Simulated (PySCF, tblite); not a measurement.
# C₅H₁₁BF₂O: geometry, infrared bands and NMR shifts

What infrared bands and NMR shifts should C₅H₁₁BF₂O (`CCO[C@H](C)CB(F)F`) show?

Programs: tblite 0.8.0 and PySCF 2.14.0, with density-fitted response routines of our own. Each step states its level of theory. These are calculated values for one molecule in the gas phase, unless marked as measured. Atoms are numbered from 0 throughout.

### Step 1. The molecule as given

20 atoms, charge 0, multiplicity 1; geometry from: force field or distance geometry start.

Bonds of the start (Å): C0–C1 1.51, C1–O2 1.41, O2–C3 1.41, C3–C4 1.52, C3–C5 1.53, C5–B6 1.59, B6–F7 1.45, B6–F8 1.44, C0–H9 1.11, C0–H10 1.12, C0–H11 1.11, C1–H12 1.13, C1–H13 1.11, C3–H14 1.13, C4–H15 1.11, C4–H16 1.11, C4–H17 1.11, C5–H18 1.12, C5–H19 1.10.

### Step 2. Optimising the geometry with GFN2-xTB

The job: settings as JSON, then the geometry in Å.

```
{"job": {"kind": "relax", "xc": "GFN2-xTB", "basis": "xTB"}, "charge": 0, "multiplicity": 1}
C     -2.749400    -0.755100    -0.094200
C     -1.454500    -0.277600     0.512700
O     -0.513400    -0.015600    -0.504800
C      0.679000     0.531200     0.014600
C      0.675000     2.041500    -0.158700
C      1.870000    -0.093000    -0.723300
B      1.977800    -1.662400    -0.475900
F      2.170300    -2.172800     0.870200
F      1.890300    -2.585100    -1.584000
H     -3.176100     0.037100    -0.750400
H     -3.496300    -0.974100     0.707500
H     -2.591500    -1.677300    -0.687400
H     -1.070300    -1.087600     1.196700
H     -1.650100     0.631000     1.122600
H      0.814400     0.326500     1.116300
H      0.572500     2.301800    -1.230100
H     -0.173800     2.496100     0.390500
H      1.616200     2.478600     0.226100
H      2.821100     0.373800    -0.362200
H      1.783700     0.093700    -1.806300
```

Run with:

```bash
$ OMP_NUM_THREADS=1 python probes_run.py task.json out
```

One launch serves the whole session: the jobs run in the order shown.

Standard output:

```text
step      E/eV     max force
  0    -847.60709    3.685
  1    -848.08016    2.440
  2    -848.23999    2.732
  3    -848.31104    0.621
  4    -848.33157    0.438
  5    -848.34692    0.217
  6    -848.34946    0.140
  7    -848.35227    0.096
  8    -848.35324    0.106
  9    -848.35481    0.079
 10    -848.35577    0.077
 11    -848.35664    0.079
 12    -848.35737    0.070
 13    -848.35823    0.073
 14    -848.35921    0.097
 15    -848.36039    0.106
 16    -848.36179    0.101
 17    -848.36336    0.096
 18    -848.36476    0.089
 19    -848.36566    0.053
 20    -848.36616    0.047
 21    -848.36654    0.045
 22    -848.36693    0.048
 23    -848.36734    0.043
 24    -848.36779    0.045
 25    -848.36827    0.051
 26    -848.36879    0.052
 27    -848.36936    0.060
 28    -848.36998    0.062
 29    -848.37056    0.061
 30    -848.37104    0.047
 31    -848.37138    0.036
 32    -848.37162    0.028
 33    -848.37181    0.032
 34    -848.37198    0.031
 35    -848.37217    0.036
 36    -848.37242    0.049
 37    -848.37280    0.054
 38    -848.37331    0.057
 39    -848.37385    0.054
 40    -848.37437    0.061
 41    -848.37495    0.063
 42    -848.37567    0.065
 43    -848.37648    0.071
 44    -848.37723    0.068
 45    -848.37783    0.080
 46    -848.37829    0.085
 47    -848.37890    0.062
 48    -848.37954    0.057
 49    -848.38045    0.053
 50    -848.38086    0.061
 51    -848.38164    0.052
 52    -848.38215    0.043
 53    -848.38247    0.056
 54    -848.38284    0.044
 55    -848.38317    0.053
 56    -848.38361    0.048
 57    -848.38397    0.036
 58    -848.38441    0.043
 59    -848.38482    0.046
 60    -848.38527    0.043
 61    -848.38574    0.043
 62    -848.38620    0.041
 63    -848.38657    0.037
 64    -848.38687    0.037
 65    -848.38719    0.056
 66    -848.38747    0.042
 67    -848.38785    0.054
 68    -848.38813    0.040
 69    -848.38839    0.026
 70    -848.38853    0.028
 71    -848.38882    0.027
 72    -848.38904    0.025
 73    -848.38920    0.024
 74    -848.38931    0.020
 75    -848.38938    0.018
 76    -848.38944    0.020
 77    -848.38949    0.016
 78    -848.38952    0.013
 79    -848.38954    0.013
 80    -848.38958    0.011
 81    -848.38963    0.016
 82    -848.38968    0.017
 83    -848.38971    0.010
 84    -848.38973    0.009
```

Relaxation path: (not every step is listed)

| step | energy from step 0 (eV) | largest force (eV/Å) |
| --- | --- | --- |
| 0 | 0.0000 | 3.6854 |
| 1 | -0.4731 | 2.4404 |
| 2 | -0.6329 | 2.7322 |
| 3 | -0.7040 | 0.6207 |
| 4 | -0.7245 | 0.4376 |
| 5 | -0.7398 | 0.2173 |
| 6 | -0.7424 | 0.1402 |
| 7 | -0.7452 | 0.0963 |
| 8 | -0.7462 | 0.1065 |
| 15 | -0.7533 | 0.1063 |
| 22 | -0.7598 | 0.0478 |
| 29 | -0.7635 | 0.0609 |
| 36 | -0.7653 | 0.0494 |
| 43 | -0.7694 | 0.0712 |
| 50 | -0.7738 | 0.0610 |
| 57 | -0.7769 | 0.0361 |
| 64 | -0.7798 | 0.0366 |
| 71 | -0.7817 | 0.0274 |
| 78 | -0.7824 | 0.0130 |
| 79 | -0.7825 | 0.0130 |
| 80 | -0.7825 | 0.0110 |
| 81 | -0.7825 | 0.0164 |
| 82 | -0.7826 | 0.0172 |
| 83 | -0.7826 | 0.0105 |
| 84 | -0.7826 | 0.0091 |

Distances of close pairs at the start and the end, largest changes first:

| bond | before (Å) | after (Å) | change (Å) |
| --- | --- | --- | --- |
| B6–F7 | 1.452 | 1.317 | -0.136 |
| B6–F8 | 1.445 | 1.318 | -0.127 |
| C0–H10 | 1.117 | 1.086 | -0.031 |
| C0–H9 | 1.114 | 1.087 | -0.027 |
| C5–H18 | 1.119 | 1.092 | -0.027 |
| C3–H14 | 1.129 | 1.102 | -0.027 |
| C1–H12 | 1.128 | 1.101 | -0.026 |
| C0–H11 | 1.108 | 1.086 | -0.022 |

The end geometry stands in the next job.

### Step 3. Harmonic vibrations with GFN2-xTB

The job: settings as JSON, then the geometry in Å.

```
{"job": {"kind": "ir", "xc": "GFN2-xTB", "basis": "xTB"}, "charge": 0, "multiplicity": 1}
C     -2.713198    -0.816134    -0.064132
C     -1.504060    -0.159205     0.581168
O     -0.472892    -0.092888    -0.380070
C      0.728874     0.510983     0.065486
C      0.688449     2.031099    -0.102412
C      1.863867    -0.112166    -0.763717
B      1.931260    -1.684964    -0.613769
F      1.533963    -2.331833     0.462020
F      2.439516    -2.469391    -1.543091
H     -3.049823    -0.220078    -0.907911
H     -3.519424    -0.902929     0.658869
H     -2.443968    -1.804913    -0.423943
H     -1.163827    -0.748474     1.447355
H     -1.769959     0.847847     0.935838
H      0.886954     0.263067     1.127448
H      0.520114     2.279587    -1.147161
H     -0.117612     2.459314     0.488212
H      1.627114     2.470049     0.223278
H      2.811352     0.334086    -0.452845
H      1.718152     0.157622    -1.810630
```

Standard output:

```text
mode    cm-1     km/mol
  1      23.3      0.13
  2      36.5      0.16
  3      48.9      1.46
  4      78.5      2.61
  5     123.4      2.45
  6     178.8      0.85
  7     201.2      1.47
  8     210.5      1.64
  9     278.4      0.91
 10     299.8      0.64
 11     386.5     16.94
 12     402.7     27.09
 13     452.9     16.84
 14     484.8      9.58
 15     520.7      9.31
 16     773.5      7.14
 17     797.6     43.21
 18     838.6      2.84
 19     890.5     22.55
 20     936.2      7.60
 21     978.4      4.13
 22    1021.3     51.45
 23    1076.1     19.87
 24    1097.3     34.40
 25    1126.1     28.48
 26    1141.2     72.63
 27    1151.1     15.98
 28    1190.3     47.37
 29    1217.3     99.32
 30    1256.0      1.19
 31    1278.4    350.89
 32    1286.1    233.41
 33    1316.0     60.76
 34    1332.6    143.79
 35    1353.8      6.91
 36    1397.1      9.73
 37    1399.9      9.36
 38    1432.0      9.28
 39    1474.1      2.78
 40    1483.1      3.08
 41    1488.7      3.43
 42    1494.3      2.86
 43    1496.9      2.85
 44    2840.7     72.30
 45    2846.1     53.03
 46    2875.3     66.91
 47    2966.4     17.97
 48    3001.0     11.36
 49    3040.3     33.35
 50    3046.3     26.21
 51    3047.4     10.89
 52    3047.9     28.05
 53    3050.1     36.85
 54    3056.3     22.63
```

The strongest bands and the atoms that carry them (share of the mass-weighted mode):

| cm⁻¹ | km/mol | atoms |
| --- | --- | --- |
| 1141 | 72.6 | C3 30 %, H14 17 %, O2 11 % |
| 1217 | 99.3 | B6 27 %, H19 22 %, H18 14 %, F8 11 % |
| 1278 | 350.9 | B6 63 %, F7 19 % |
| 1286 | 233.4 | B6 44 %, H14 20 %, F8 11 % |
| 1316 | 60.8 | H14 55 %, H13 12 % |
| 1333 | 143.8 | H14 38 %, C3 16 %, H19 15 %, C5 14 % |
| 2841 | 72.3 | H12 57 %, H13 34 % |
| 2875 | 66.9 | H13 60 %, H12 36 % |

### Step 4. Nuclear shieldings: PBE0/pcSseg-1

The job, as its differences from that of step 3:

```diff
@@ -1,2 +1,2 @@
-{"job": {"kind": "ir", "xc": "GFN2-xTB", "basis": "xTB"}, "charge": 0, "multiplicity": 1}
+{"job": {"kind": "nmr", "xc": "PBE0", "basis": "pcSseg-1"}, "charge": 0, "multiplicity": 1}
 C     -2.713198    -0.816134    -0.064132
```

Method: GIAO PBE0/pcSseg-1 NMR shielding, non-relativistic, gas phase.

Standard output:

```text
coarse grid: 16600 points
cycle   1  E = -496.2483892651  dE =  9.256e-01  |g| = 8.389e-01  |ddm| = 3.724e+00
cycle   2  E = -496.1490486224  dE =  9.934e-02  |g| = 1.165e+00  |ddm| = 1.425e+00
cycle   3  E = -496.3747217578  dE = -2.257e-01  |g| = 1.094e-01  |ddm| = 9.175e-01
cycle   4  E = -496.3768224035  dE = -2.101e-03  |g| = 4.002e-02  |ddm| = 9.564e-02
cycle   5  E = -496.3771183111  dE = -2.959e-04  |g| = 9.439e-03  |ddm| = 3.321e-02
cycle   6  E = -496.3771312015  dE = -1.289e-05  |g| = 3.130e-03  |ddm| = 7.631e-03
cycle   7  E = -496.3771330454  dE = -1.844e-06  |g| = 2.846e-04  |ddm| = 2.420e-03
final grid: 160760 points
cycle   8  E = -496.4502592508  dE = -7.861e-05  |g| = 1.223e-02  |ddm| = 3.148e-02
cycle   9  E = -496.4502379410  dE =  2.131e-05  |g| = 1.646e-02  |ddm| = 1.792e-02
cycle  10  E = -496.4502894928  dE = -5.155e-05  |g| = 1.793e-03  |ddm| = 1.061e-02
cycle  11  E = -496.4502901445  dE = -6.517e-07  |g| = 2.005e-04  |ddm| = 1.778e-03
cycle  12  E = -496.4502901530  dE = -8.551e-09  |g| = 5.779e-05  |ddm| = 2.488e-04
cycle  13  E = -496.4502901537  dE = -6.618e-10  |g| = 1.955e-05  |ddm| = 6.694e-05
converged SCF energy = -496.4502901537

GIAO shielding tensors (ppm)
atom      isotropic    diamagn.    paramagn.     s11        s22        s33       span
  0 C      168.722     247.235     -78.513    153.239    166.696    186.231     32.991
  1 C      118.288     246.619    -128.331     81.270    107.143    166.452     85.182
  2 O      259.218     402.390    -143.172    215.473    251.347    310.835     95.362
  3 C      110.711     246.045    -135.334     85.625     91.108    155.400     69.775
  4 C      164.951     248.254     -83.303    145.447    161.964    187.444     41.998
  5 C      159.770     255.633     -95.862    139.241    153.505    186.566     47.324
  6 B       71.983     191.682    -119.699     45.242     80.310     90.397     45.155
  7 F      246.746     471.743    -224.997     64.277    297.021    378.941    314.663
  8 F      232.967     464.596    -231.629     49.519    290.898    358.484    308.965
  9 H       30.376      29.971       0.405     26.291     28.782     36.054      9.763
 10 H       30.726      27.849       2.876     26.720     27.586     37.872     11.152
 11 H       30.277      30.349      -0.072     26.054     29.353     35.423      9.369
 12 H       28.184      32.586      -4.401     23.993     27.931     32.630      8.636
 13 H       27.990      32.527      -4.537     22.965     28.472     32.533      9.568
 14 H       28.100      34.357      -6.257     26.629     27.553     30.119      3.490
 15 H       30.819      31.203      -0.384     27.702     28.792     35.963      8.261
 16 H       29.924      31.397      -1.474     24.922     29.039     35.809     10.887
 17 H       30.914      30.344       0.570     26.592     28.616     37.534     10.943
 18 H       30.760      30.382       0.377     26.188     29.415     36.677     10.489
 19 H       30.350      32.535      -2.185     26.972     29.946     34.131      7.159
```

Wall time 41 s (1 thread of Arm Neoverse V1, shared host); peak memory 0.94 GiB.

The references, computed at this level on geometries of the same kind, shield at (ppm): ¹H TMS 31.72, ¹³C TMS 186.9, ¹⁹F CFCl3 170.9, ¹⁷O H2O 336.1, ¹¹B BF3·OEt2 100.1. Their shielding less the atom's gives the shift. The references are single molecules in the gas phase, so shifts against H2O, NH3, PH3, H3PO4 or CFCl3 are not on the usual liquid scales and can be off by tens of ppm. Atoms listed in one row are averaged.

| atoms | environment | σ (ppm) | δ (ppm) | δ scaled to CDCl3 |
| --- | --- | --- | --- | --- |
| C3 | sp3 CH bonded to O | 110.7 | 76.2 | 72.5 |
| C1 | sp3 CH2 bonded to O | 118.3 | 68.6 | 65.1 |
| C5 | sp3 CH2 bonded to B | 159.8 | 27.2 | 24.6 |
| C4 | methyl carbon | 165.0 | 22.0 | 19.5 |
| C0 | methyl carbon | 168.7 | 18.2 | 15.9 |
| H13 | hydrogen on an sp3 CH2 bonded to O | 27.99 | 3.73 | 3.62 |
| H14 | hydrogen on an sp3 CH bonded to O | 28.10 | 3.62 | 3.52 |
| H12 | hydrogen on an sp3 CH2 bonded to O | 28.18 | 3.53 | 3.44 |
| H19 | hydrogen on an sp3 CH2 bonded to B | 30.35 | 1.37 | 1.39 |
| H9, H10, H11 | hydrogen on a methyl carbon | 30.46 | 1.26 | 1.29 |
| H15, H16, H17 | hydrogen on a methyl carbon | 30.55 | 1.16 | 1.20 |
| H18 | hydrogen on an sp3 CH2 bonded to B | 30.76 | 0.96 | 1.01 |
| O2 | ether oxygen | 259.2 | 76.9 | – |
| B6 | boron bonded to C, 2 F | 72.0 | 28.1 | – |
| F7, F8 | fluorine bonded to B | 239.9 | -68.9 | – |

The scaled column applies a straight-line fit of computed shieldings to shifts measured in CDCl3, and one for carbons that bear F (root-mean-square error 0.16 ppm for H, 1.9 ppm for C).

The run also stored atomic charges by several schemes (e):

| atoms | Mulliken | IAO | Hirshfeld | ESP fit |
| --- | --- | --- | --- | --- |
| C0 | -0.27 | -0.42 | -0.12 | -0.41 |
| C1 | 0.01 | -0.04 | 0.01 | 0.40 |
| O2 | -0.53 | -0.41 | -0.13 | -0.50 |
| C3 | -0.05 | 0.11 | 0.05 | 0.66 |
| C4 | -0.20 | -0.43 | -0.13 | -0.66 |
| C5 | -0.43 | -0.46 | -0.15 | -0.63 |
| B6 | 0.77 | 0.74 | 0.32 | 0.77 |
| F7, F8 | -0.29 | -0.32 | -0.14 | -0.31 |

Mayer bond orders: C0–C1 1.07, C1–O2 0.91, O2–C3 0.89, C3–C4 1.05, C3–C5 1.00, C5–B6 0.97, B6–F7 1.11, B6–F8 1.13.

### Step 5. Summary of results

```
                                                                 quantity                                         value
                                strongest single infrared mode (GFN2-xTB)                         1278 cm⁻¹, 351 km/mol
                                             zero-point energy (GFN2-xTB)                                100.5 kcal/mol
                                   ¹³C shifts against TMS (PBE0/pcSseg-1)              76.2, 68.6, 27.2, 22.0, 18.2 ppm
   ¹H shifts against TMS (PBE0/pcSseg-1, means over atoms taken as alike)  3.73, 3.62, 3.53, 1.37, 1.26, 1.16, 0.96 ppm
                                   ¹⁷O shifts against H2O (PBE0/pcSseg-1)                                      76.9 ppm
                              ¹¹B shifts against BF3·OEt2 (PBE0/pcSseg-1)                                      28.1 ppm
¹⁹F shifts against CFCl3 (PBE0/pcSseg-1, means over atoms taken as alike)                                     -68.9 ppm
```

In words: Relaxing lowered the energy by 0.783 eV in 84 steps; the close pair that moved most is B6–F7, from 1.452 to 1.317 Å. No mode is imaginary among the 54: a minimum at this level. The strongest single mode, at 1278 cm⁻¹, moves mainly B6. GFN2-xTB is a fitted tight-binding method: band positions and strengths are rough. Its intensities can rank the bands wrongly. C3 (sp3 CH bonded to O) lies farthest downfield among carbon, at 76.2 ppm; deshielded by the electronegative neighbour. At PBE0/pcSseg-1: Shielding is most anisotropic at F7, F8 (span 312 ppm, paramagnetic term -228 ppm).
